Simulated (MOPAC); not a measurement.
**MNDOD run of C2H5AlS2 (SMILES [CH3][Al]1[CH2]S[S]1)**

Aim: a geometry optimisation of C2H5AlS2. 

Program for the calculation: MOPAC 23.2.5.

6 further runs of the same task are left out: 6 set aside as unsound or not needed.

## 1. The molecule

C2H5AlS2: 10 atoms, total charge 0, spin state singlet. SMILES: `[CH3][Al]1[CH2]S[S]1`. All atoms were displaced at random from a relaxed shape. The run starts from this shape.

Bond lengths: C1–Al2 1.954 Å, Al2–C3 1.928 Å, C3–S4 1.833 Å, Al2–S5 2.189 Å, S4–S5 2.108 Å, C1–H6 1.086 Å, C1–H7 1.080 Å, C1–H8 1.104 Å, C3–H9 1.122 Å, C3–H10 1.090 Å. Some angles: C1–Al2–C3 137.0°, C1–Al2–S5 131.1°, C3–Al2–S5 91.8°, Al2–C3–S4 92.5°, C3–S4–S5 97.2°, Al2–S5–S4 78.4°, Al2–C1–H6 110.1°, Al2–C1–H7 112.1°, Al2–C1–H8 112.5°, Al2–C3–H9 117.3°.

## 2. A geometry optimisation at MNDOD

File mol.mop:

```
GRADIENTS DISP CYCLES=300 MULLIK GNORM=0.02 MNDOD AUX(PRECISION=6) T=10M THREADS=1
C2H5AlS2

C     -1.806793    -0.702716    -0.052757
Al    -0.092963     0.208168    -0.276923
C      1.662717     0.125643     0.514819
S      2.287743     1.495269    -0.530975
S      0.506969     1.841975    -1.605081
H     -1.694525    -1.764614    -0.253330
H     -2.195831    -0.594499     0.949030
H     -2.582103    -0.316533    -0.736665
H      1.754919     0.414319     1.595276
H      2.250165    -0.781168     0.370613
```

The run is started by

```console
mopac mol.mop
```

mol.out:

```text
MOPAC v23.2.5
MNDOD CALCULATION RESULTS
[...]
 *  GNORM      - EXIT WHEN GRADIENT NORM DROPS BELOW 0.020
[...]
           Empirical Formula: C2 H5 Al S2  =    10 atoms
      MOLECULAR POINT GROUP   :   Cs
[...]
 CYCLE:     1 TIME:   0.016 TIME LEFT: 10.00M  GRAD.:    89.044 HEAT: -26.12728
[...]
 CYCLE:    46 TIME:   0.008 TIME LEFT: 10.00M  GRAD.:     0.026 HEAT: -30.51594
[...]
     SCF FIELD WAS ACHIEVED
[...]
                              SUM =        -30.51594 KCAL/MOL = FINAL HEAT OF FORMATION
          TOTAL ENERGY            =       -753.99586 EV
          ELECTRONIC ENERGY       =      -2419.24195 EV
          CORE-CORE REPULSION     =       1665.24609 EV
          COSMO AREA              =        144.78 SQUARE ANGSTROMS
          COSMO VOLUME            =        140.96 CUBIC ANGSTROMS
          GRADIENT NORM           =          0.02598          =       0.00822 PER ATOM
          IONIZATION POTENTIAL    =          8.615975 EV
          HOMO LUMO ENERGIES (EV) =         -8.616 -0.255
          NO. OF FILLED LEVELS    =         14
          MOLECULAR WEIGHT        =        120.1630         POINT GROUP:  Cs
[...]
                             CARTESIAN COORDINATES
   1    C       -1.809674214    -0.721825258    -0.049239738
   2   Al       -0.157261116     0.249311691    -0.321688589
   3    C        1.664439879     0.149869901     0.510287356
   4    S        2.325748968     1.504620729    -0.540761776
   5    S        0.533243236     1.817015057    -1.565760312
   6    H       -1.669394580    -1.818177625    -0.231151292
   7    H       -2.179164541    -0.606247633     1.001864314
   8    H       -2.623162356    -0.369142156    -0.732107331
   9    H        1.739898413     0.406090663     1.596015115
  10    H        2.238588530    -0.797532250     0.358852196
           Empirical Formula: C2 H5 Al S2  =    10 atoms
[...]
              NET ATOMIC CHARGES AND DIPOLE CONTRIBUTIONS
  ATOM NO.   TYPE          CHARGE      No. of ELECS.   s-Pop       p-Pop       d-Pop
    1          C          -0.185563        4.1856     1.24820     2.93736
    2         Al           0.414496        2.5855     0.85694     1.38649     0.34207
    3          C          -0.320973        4.3210     1.28468     3.03629
    4          S           0.075699        5.9243     1.77417     4.05750     0.09263
    5          S          -0.155159        6.1552     1.75762     4.33720     0.06033
    6          H           0.024169        0.9758     0.97583
    7          H           0.024175        0.9758     0.97582
    8          H           0.026598        0.9734     0.97340
    9          H           0.048282        0.9517     0.95172
   10          H           0.048275        0.9517     0.95172
 DIPOLE           X         Y         Z       TOTAL
 POINT-CHG.    -0.677    -0.318     0.036     0.749
 HYBRID        -0.793    -1.622     1.258     2.201
 SUM           -1.470    -1.940     1.295     2.757
[...]
 * JOB ENDED NORMALLY *
[...]
```

It took 0.3 s on 1 thread of Intel Xeon Platinum 8488C (Sapphire Rapids), shared host.

Steps, from the record of the run:

```
step  energy from the first frame kept (eV)  largest force (eV/Å)
   0                                 0.0000                1.7557
   2                                -0.1617                0.9047
   4                                -0.1653                0.8544
   6                                -0.1850                0.2042
   8                                -0.1871                0.1229
  10                                -0.1888                0.0621
  12                                -0.1893                0.0346
  14                                -0.1895                0.0227
  16                                -0.1897                0.0213
  18                                -0.1899                0.0216
  20                                -0.1902                0.0202
  22                                -0.1903                0.0089
  24                                -0.1903                0.0069
  26                                -0.1903                0.0045
  28                                -0.1903                0.0026
  30                                -0.1903                0.0047
  32                                -0.1903                0.0016
  34                                -0.1903                0.0012
  36                                -0.1903                0.0011
  38                                -0.1903                0.0005
  40                                -0.1903                0.0006
  42                                -0.1903                0.0006
  44                                -0.1903                0.0006
  45                                -0.1903                0.0007
```

After the run. Bond lengths: C1–Al2 1.936 Å, Al2–C3 2.005 Å, C3–S4 1.838 Å, Al2–S5 2.117 Å, S4–S5 2.088 Å, C1–H6 1.120 Å, C1–H7 1.120 Å, C1–H8 1.119 Å, C3–H9 1.118 Å, C3–H10 1.118 Å. Some angles: C1–Al2–C3 133.8°, C1–Al2–S5 137.1°, C3–Al2–S5 89.1°, Al2–C3–S4 93.0°, C3–S4–S5 94.7°, Al2–S5–S4 83.2°, Al2–C1–H6 111.2°, Al2–C1–H7 111.2°, Al2–C1–H8 112.1°, Al2–C3–H9 116.9°.

## 3. What came out

At MNDOD:

```
               quantity           value
total energy at the end    -27.70884 Eh
          dipole moment          2.76 D
            HOMO energy        -8.62 eV
            LUMO energy        -0.26 eV
          HOMO–LUMO gap         8.36 eV
      heat of formation  -30.5 kcal/mol
```

**Reading.** At the final geometry: Bond lengths: C1–Al2 1.936 Å, Al2–C3 2.005 Å, C3–S4 1.838 Å, Al2–S5 2.117 Å, S4–S5 2.088 Å, C1–H6 1.120 Å, C1–H7 1.120 Å, C1–H8 1.119 Å, C3–H9 1.118 Å, C3–H10 1.118 Å. Some angles: C1–Al2–C3 133.8°, C1–Al2–S5 137.1°, C3–Al2–S5 89.1°, Al2–C3–S4 93.0°, C3–S4–S5 94.7°, Al2–S5–S4 83.2°, Al2–C1–H6 111.2°, Al2–C1–H7 111.2°, Al2–C1–H8 112.1°, Al2–C3–H9 116.9°. The optimisation took 45 steps and changed the energy by -0.190 eV.
